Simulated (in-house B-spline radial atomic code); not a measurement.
# Og¹⁰³⁺: excited configurations

Wanted: excitation energies of Og¹⁰³⁺ as differences of total energies (ΔSCF).

Program: in-house B-spline radial atomic code version 1. Level of theory: Dirac-Hartree-Fock, average of configuration, Fermi nucleus, basis-set limit. These are calculated values, not measurements, unless marked.

### 1 The system

- element: oganesson (Z = 118)
- charge: +103
- electrons: 15
- configuration: [Ne] 3s2 3p3
- Hamiltonian: Dirac-Coulomb
- nucleus: Fermi, rms radius 6.135 fm

Outer shells as boxes (Hund's rule):

[Ne] 3s2 3p3
```
[Ne] core
3s [↑↓]
3p [↑ ][↑ ][↑ ]
```

The boxes draw the filling by Hund's rule, which heavy ions in jj coupling don't follow; these runs average over all states of the configuration.

The configuration is taken from the isoelectronic series, and need not be the lowest at this charge.

The run's settings:

```ini
Z = 118
electrons = 15.0
configuration = [Ne] 3s2 3p3
hamiltonian = dirac
method = hf
spin_polarised = False
nucleus = fermi
rms_radius = 6.1351936736526005
mass_number = 295
atomic_mass = 295.216178
speed_of_light = 137.035999084
```

From the earlier run of the reference: total energy -37841.674664 hartree. Levels, eight at most:

```
orbital  occupation  energy (eV)  <r> (bohr)
  1s1/2           2    -234581.4    0.008817
  2s1/2           2     -58092.2     0.03582
  2p1/2           2     -57215.1     0.02720
  2p3/2           4     -42155.0     0.04134
  3s1/2           2     -22720.3     0.09213
  3p1/2           1     -22380.4     0.08407
  3p3/2           2     -18245.4      0.1058
```

### 2 Run with [Ne] 3s1 3p3 6d1

The settings differ from step 1 so:

```diff
@@ -2,3 +2,3 @@
 electrons = 15.0
-configuration = [Ne] 3s2 3p3
+configuration = [Ne] 3s1 3p3 6d1
 hamiltonian = dirac
```

Results of the run (chosen fields of its result record, rounded):

```text
status: converged
iterations: 7
energy [hartree]: {"total": -37163.2909744, "kinetic": 63217.3019935, "nuclear": -102352.273418, "coulomb": 2272.16856562, "exact_exchange": -300.488115864}
breit [hartree]: {"gaunt": 81.89651, "retardation": -6.582285, "frequency_dependence": -2.699922}
qed [hartree]: {"uehling": -44.95551, "wichmann_kroll": 2.904956}
recoil [hartree]: 0.03845661
orbitals [hartree, bohr; first row names the columns]:
  - ["name", "occ", "eps", "<r>"]
  - ["1s1/2", 2.0, -8632.8935, 0.0088166]
  - ["2s1/2", 2.0, -2143.917, 0.035821]
  - ["2p1/2", 2.0, -2112.8572, 0.027177]
  - ["2p3/2", 4.0, -1558.2862, 0.041296]
  - ["3s1/2", 1.0, -841.93697, 0.091882]
  - ["3p1/2", 1.0, -828.86502, 0.083825]
  - ["3p3/2", 2.0, -675.89746, 0.10554]
  - ["6d3/2", 0.4, -158.43099, 0.46158]
  - ["6d5/2", 0.6, -155.26849, 0.47184]
sum_r [bohr^k]: {"-1": 868.9, "1": 1.163333, "2": 0.3055929}
energy_minus_base [hartree]: 678.38369
```

It took 0.55 s on 1 thread, shared host.

energy_minus_base is the energy less that of the reference run.

### 3 [Ne] 3s1 3p3 7d1

The settings differ from step 2 so:

```diff
@@ -2,3 +2,3 @@
 electrons = 15.0
-configuration = [Ne] 3s1 3p3 6d1
+configuration = [Ne] 3s1 3p3 7d1
 hamiltonian = dirac
```

Result record:

```text
status: converged
iterations: 7
energy [hartree]: {"total": -37121.2540049, "kinetic": 63172.4720515, "nuclear": -102254.502168, "coulomb": 2261.16813795, "exact_exchange": -300.392026535}
breit [hartree]: {"gaunt": 81.8633, "retardation": -6.57442, "frequency_dependence": -2.699599}
qed [hartree]: {"uehling": -44.95602, "wichmann_kroll": 2.904988}
recoil [hartree]: 0.03841477
orbitals [hartree, bohr; first row names the columns]:
  - ["name", "occ", "eps", "<r>"]
  - ["1s1/2", 2.0, -8633.7253, 0.0088166]
  - ["2s1/2", 2.0, -2144.7218, 0.035821]
  - ["2p1/2", 2.0, -2113.6721, 0.027177]
  - ["2p3/2", 4.0, -1559.0808, 0.041295]
  - ["3s1/2", 1.0, -842.64979, 0.091875]
  - ["3p1/2", 1.0, -829.58981, 0.083817]
  - ["3p3/2", 2.0, -676.59028, 0.10553]
  - ["7d3/2", 0.4, -115.68619, 0.64345]
  - ["7d5/2", 0.6, -113.70316, 0.65538]
sum_r [bohr^k]: {"-1": 868.0714, "1": 1.346163, "2": 0.5349171}
energy_minus_base [hartree]: 720.420659
```

It took 0.56 s on 1 thread, shared host.

### 4 Configuration [Ne] 3s2 3p2 5d1

The settings differ from step 3 so:

```diff
@@ -2,3 +2,3 @@
 electrons = 15.0
-configuration = [Ne] 3s1 3p3 7d1
+configuration = [Ne] 3s2 3p2 5d1
 hamiltonian = dirac
```

Result record:

```text
status: converged
iterations: 7
energy [hartree]: {"total": -37347.1301173, "kinetic": 63775.4276026, "nuclear": -103117.500834, "coulomb": 2303.5716593, "exact_exchange": -308.628545572}
breit [hartree]: {"gaunt": 81.93788, "retardation": -6.566246, "frequency_dependence": -2.573962}
qed [hartree]: {"uehling": -45.77694, "wichmann_kroll": 2.949217}
recoil [hartree]: 0.03981445
orbitals [hartree, bohr; first row names the columns]:
  - ["name", "occ", "eps", "<r>"]
  - ["1s1/2", 2.0, -8630.9372, 0.0088161]
  - ["2s1/2", 2.0, -2142.5975, 0.035798]
  - ["2p1/2", 2.0, -2110.7674, 0.027184]
  - ["2p3/2", 4.0, -1556.4586, 0.041305]
  - ["3s1/2", 2.0, -839.50974, 0.091946]
  - ["3p1/2", 0.66667, -827.82347, 0.08387]
  - ["3p3/2", 1.3333, -675.19917, 0.10553]
  - ["5d3/2", 0.4, -229.87405, 0.30862]
  - ["5d5/2", 0.6, -224.38599, 0.31725]
sum_r [bohr^k]: {"-1": 875.4174, "1": 1.003131, "2": 0.16857}
energy_minus_base [hartree]: 494.544547
```

Run time: 0.52 s. Hardware: 1 thread, shared host.

### 5 [He] 2s2 2p5 3s2 3p3 6d1

The settings differ from step 4 so:

```diff
@@ -2,3 +2,3 @@
 electrons = 15.0
-configuration = [Ne] 3s2 3p2 5d1
+configuration = [He] 2s2 2p5 3s2 3p3 6d1
 hamiltonian = dirac
```

Result record:

```text
status: converged
iterations: 7
energy [hartree]: {"total": -36265.141023, "kinetic": 62138.3420335, "nuclear": -100246.37026, "coulomb": 2123.78918505, "exact_exchange": -280.901981418}
breit [hartree]: {"gaunt": 76.54209, "retardation": -6.0759, "frequency_dependence": -2.280486}
qed [hartree]: {"uehling": -45.5475, "wichmann_kroll": 2.929074}
recoil [hartree]: 0.04062722
orbitals [hartree, bohr; first row names the columns]:
  - ["name", "occ", "eps", "<r>"]
  - ["1s1/2", 2.0, -8652.5648, 0.0088121]
  - ["2s1/2", 2.0, -2154.2966, 0.035713]
  - ["2p1/2", 1.6667, -2125.7618, 0.027083]
  - ["2p3/2", 3.3333, -1568.5096, 0.041115]
  - ["3s1/2", 2.0, -844.70485, 0.091618]
  - ["3p1/2", 1.0, -833.12944, 0.083516]
  - ["3p3/2", 2.0, -678.96225, 0.10516]
  - ["6d3/2", 0.4, -158.68652, 0.46082]
  - ["6d5/2", 0.6, -155.48522, 0.47116]
sum_r [bohr^k]: {"-1": 851.0807, "1": 1.215331, "2": 0.3124816}
energy_minus_base [hartree]: 1576.53364
```

Wall time 0.56 s (1 thread, shared host).

### 6 [He] 2s2 2p5 3s2 3p3 5g1

The settings differ from step 5 so:

```diff
@@ -2,3 +2,3 @@
 electrons = 15.0
-configuration = [He] 2s2 2p5 3s2 3p3 6d1
+configuration = [He] 2s2 2p5 3s2 3p3 5g1
 hamiltonian = dirac
```

Result record:

```text
status: converged
iterations: 7
energy [hartree]: {"total": -36326.7214737, "kinetic": 62195.0003604, "nuclear": -100382.73095, "coulomb": 2141.74903984, "exact_exchange": -280.739923791}
breit [hartree]: {"gaunt": 76.4667, "retardation": -6.058279, "frequency_dependence": -2.279894}
qed [hartree]: {"uehling": -45.54891, "wichmann_kroll": 2.929158}
recoil [hartree]: 0.04082175
orbitals [hartree, bohr; first row names the columns]:
  - ["name", "occ", "eps", "<r>"]
  - ["1s1/2", 2.0, -8651.4171, 0.0088121]
  - ["2s1/2", 2.0, -2153.0725, 0.035711]
  - ["2p1/2", 1.6667, -2124.5661, 0.027081]
  - ["2p3/2", 3.3333, -1567.2589, 0.041112]
  - ["3s1/2", 2.0, -843.26602, 0.091608]
  - ["3p1/2", 1.0, -831.71556, 0.083504]
  - ["3p3/2", 2.0, -677.49981, 0.10515]
  - ["5g7/2", 0.44444, -219.06127, 0.25849]
  - ["5g9/2", 0.55556, -217.77381, 0.2611]
sum_r [bohr^k]: {"-1": 852.2364, "1": 1.008178, "2": 0.139378}
energy_minus_base [hartree]: 1514.95319
```

Run time: 0.56 s. Hardware: 1 thread, shared host.

### 7 The excitation energies

| net move | configuration | energy above the reference (eV) | largest <r> (bohr) |
| --- | --- | --- | --- |
| 3p → 5d | [Ne] 3s2 3p2 5d1 | 13457.2 | 0.317 |
| 3s → 6d | [Ne] 3s1 3p3 6d1 | 18459.8 | 0.472 |
| 3s → 7d | [Ne] 3s1 3p3 7d1 | 19603.6 | 0.655 |
| 2p → 5g | [He] 2s2 2p5 3s2 3p3 5g1 | 41224.0 | 0.261 |
| 2p → 6d | [He] 2s2 2p5 3s2 3p3 6d1 | 42899.7 | 0.471 |

Quantum defects of the promoted electron, δ = n − ζ/√(−2ε) with ζ = 104 and ε its orbital energy in hartree:

| promotion | δ |
| --- | --- |
| 3p → 5d | 0.115 |
| 3s → 6d | 0.122 |
| 3s → 7d | 0.127 |
| 2p → 5g | 0.023 |
| 2p → 6d | 0.127 |

What this shows: At the bottom stands 3p → 5d (13457.2 eV), at the top 2p → 6d (42899.7 eV). Koopmans' estimate of the ionisation threshold is 18245.4 eV; 3 configurations exceed it by over 2 % and could autoionise. Of those tabulated, the defect is largest for 7d (0.13) and least for 5g (0.02); at this charge much of the defect is relativistic. Two partly filled shells share a symmetry and can mix in the average, which may lower the energy, for: 2p → 5g; 2p → 6d. These are averages over configurations, without correlation, not spectroscopic levels.
